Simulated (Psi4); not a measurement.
# AgCOF (SMILES [O+]#[C-]->[Ag][F]) at wB97X-V/def2-SVPD (core potential)

What is the vertical ionisation energy of AgCOF at wB97X-V/def2-SVPD (core potential)? 

The results are computed with Psi4 1.11.

8 further runs of the same task are left out: 8 that didn't finish.

## (1) The system as given

The species is AgCOF (4 atoms), meant as a singlet with charge 0. SMILES: `[O+]#[C-]->[Ag][F]`. The shape comes from GFN2-xTB, which is rough for such elements, and wasn't checked as a minimum.

Bond lengths: Ag1–C2 1.910 Å, C2–O3 1.132 Å, Ag1–F4 1.889 Å. Angles: Ag1–C2–O3 178.5°, C2–Ag1–F4 179.3°.

## (2) A single-point energy at wB97X-V/def2-SVPD (core potential)

File cagfo.xyz:

```xyz
4
CAgFO
Ag    -0.011610     0.015490    -0.765310
C      0.000250     0.005610     1.144470
O      0.024530    -0.024370     2.275410
F     -0.013160     0.003270    -2.654570
```

File cagfo.py:

```python
import psi4

psi4.set_memory(1600000000)
psi4.set_num_threads(1)
psi4.core.set_output_file('output.dat', False)

with open('cagfo.xyz') as f:
    atoms = ''.join(f.readlines()[2:])
mol = psi4.geometry('0 1\n' + atoms + 'symmetry c1')

options = {'basis': 'def2-SVPD', 'puream': True, 'e_convergence': 1e-09, 'd_convergence': 1e-08, 'scf_type': 'pk', 'dft_radial_points': 99, 'dft_spherical_points': 590}
psi4.set_options(options)

e_tot = psi4.energy("wb97x-v")
print('E =', round(e_tot, 9))
```

Run with:

```console
python cagfo.py
```

output.dat:

```text
[...]
    !!!  WARNING: ECP capability is in beta. Please check occupations closely.  !!!
[...]
  Running in c1 symmetry.
[...]
  Nuclear repulsion =  143.627490308342971
[...]
  Multiplicity = 1
[...]
  Nalpha       = 21
  Nbeta        = 21
[...]
    Number of basis functions: 100
[...]
   @RKS iter   1:  -359.71799093867952   -8.60003e-01   6.54848e-03 DIIS/ADIIS
[...]
   @RKS iter  13:  -359.89124850281752   -4.77485e-12   5.41879e-09 DIIS
[...]
    Orbital Energies [Eh]
    ---------------------
    Doubly Occupied:
       1A    -24.663363     2A    -19.394533     3A    -10.485652
       4A     -3.917241     5A     -2.516836     6A     -2.503175
       7A     -2.503174     8A     -1.342651     9A     -1.157542
      10A     -0.758063    11A     -0.670786    12A     -0.654288
      13A     -0.654264    14A     -0.521722    15A     -0.521712
      16A     -0.498517    17A     -0.493876    18A     -0.493876
      19A     -0.410748    20A     -0.410746    21A     -0.399963
[...]
  @RKS Final Energy:  -359.89124850281752
   => Energetics <=
    Nuclear Repulsion Energy =            143.6274903083429706
    One-Electron Energy =                -839.5027313805519498
    Two-Electron Energy =                 362.6797356077892687
    DFT Exchange-Correlation Energy =     -26.8634198099275991
    Empirical Dispersion Energy =           0.0000000000000000
    VV10 Nonlocal Energy =                  0.1676767715298053
    Total Energy =                       -359.8912485028175183
[...]
 Multipole Moments:
 ------------------------------------------------------------------------------------
     Multipole            Electronic (a.u.)      Nuclear  (a.u.)        Total (a.u.)
 ------------------------------------------------------------------------------------
 L = 1.  Multiply by 2.5417464519 to convert [e a0] to [Debye]
 Dipole X            :         -0.2965009            0.2981431            0.0016421
 Dipole Y            :          0.4259690           -0.4127762            0.0131928
 Dipole Z            :        -14.9470453           17.1003033            2.1532580
 Magnitude           :                                                    2.1532991
[...]
```

Standard output:

```text
E = -359.891248503
```

Wall time 57 s (1 thread of Intel Xeon Platinum 8275CL at 3.00GHz (Skylake/Cascade Lake), shared host); peak memory 0.78 GiB.

## (3) The doublet cation, same level

cagfo.xyz is that of step 2.

File run_ase.py:

```python
import numpy as np
from ase.calculators.psi4 import Psi4
from ase.io import read

mol = read('cagfo.xyz')
calc = Psi4(atoms=mol, method='wb97x-v', basis='def2-SVPD', memory='1600MB', num_threads=1, charge=1, multiplicity=2, label='calc', reference='uks')
calc.psi4.set_options({'puream': True, 'e_convergence': 1e-09, 'd_convergence': 1e-08, 'scf_type': 'pk', 'dft_radial_points': 99, 'dft_spherical_points': 590, 'maxiter': 200})
mol.calc = calc

print(f'energy: {mol.get_potential_energy():.6f} eV')
```

Run with:

```console
python run_ase.py
```

calc.dat:

```text
[...]
    !!!  WARNING: ECP capability is in beta. Please check occupations closely.  !!!
[...]
  Running in c1 symmetry.
[...]
  Nuclear repulsion =  143.627490308342971
[...]
  Multiplicity = 2
[...]
  Nalpha       = 21
  Nbeta        = 20
[...]
    Number of basis functions: 100
[...]
   @UKS iter   1:  -359.20813310862638   -3.50145e-01   7.88210e-03 DIIS/ADIIS
[...]
   @UKS iter  22:  -359.49268580036465   -1.53477e-12   4.01703e-09 DIIS
[...]
   @S^2 Observed:                7.545110095E-01
[...]
    Orbital Energies [Eh]
    ---------------------
    Alpha Occupied:
       1A    -24.994939     2A    -19.605111     3A    -10.692846
       4A     -4.235441     5A     -2.848182     6A     -2.814770
       7A     -2.814769     8A     -1.542817     9A     -1.483527
      10A     -0.984991    11A     -0.909380    12A     -0.864515
      13A     -0.864507    14A     -0.816643    15A     -0.816631
      16A     -0.807989    17A     -0.799703    18A     -0.799703
      19A     -0.719333    20A     -0.719330    21A     -0.714635
    Alpha Virtual:
      22A     -0.226052    23A     -0.226036    24A     -0.155263
      25A     -0.097254    26A     -0.097222    27A     -0.072282
[...]
  @UKS Final Energy:  -359.49268580036465
   => Energetics <=
    Nuclear Repulsion Energy =            143.6274903083429706
    One-Electron Energy =                -828.0339585666667972
    Two-Electron Energy =                 351.4459859554739296
    DFT Exchange-Correlation Energy =     -26.6977874406858220
    Empirical Dispersion Energy =           0.0000000000000000
    VV10 Nonlocal Energy =                  0.1655839431710268
    Total Energy =                       -359.4926858003646544
[...]
 Multipole Moments:
 ------------------------------------------------------------------------------------
     Multipole            Electronic (a.u.)      Nuclear  (a.u.)        Total (a.u.)
 ------------------------------------------------------------------------------------
 L = 1.  Multiply by 2.5417464519 to convert [e a0] to [Debye]
 Dipole X            :         -0.2993019            0.2981431           -0.0011588
 Dipole Y            :          0.4249373           -0.4127762            0.0121611
 Dipole Z            :        -15.6995407           17.1003033            1.4007627
 Magnitude           :                                                    1.4008160
[...]
```

On the terminal:

```text
energy: -9782.294246 eV
```

Run time: 1.7 min. Hardware: 1 thread of Intel Xeon Platinum 8275CL at 3.00GHz (Skylake/Cascade Lake), shared host; peak memory 0.79 GiB.

## (4) Outcome

Level: wB97X-V/def2-SVPD (core potential).

```
                                          quantity          value
                       singlet AgCOF: total energy  -359.89125 Eh
                      singlet AgCOF: dipole moment         5.47 D
                        singlet AgCOF: HOMO energy      -10.88 eV
                        singlet AgCOF: LUMO energy       -0.36 eV
                      singlet AgCOF: HOMO–LUMO gap       10.52 eV
                      doublet cation: total energy  -359.49269 Eh
doublet cation: HOMO energy (highest over α and β)      -19.20 eV
 doublet cation: LUMO energy (lowest over α and β)      -10.91 eV
                              doublet cation: ⟨S²⟩          0.755
vertical ionisation energy (to the doublet cation)      10.845 eV
```

**Reading.** Removing an electron at fixed nuclei costs 10.85 eV (250 kcal/mol). −ε(HOMO) before ionisation, 10.88 eV, is 0.04 eV above this ionisation energy.
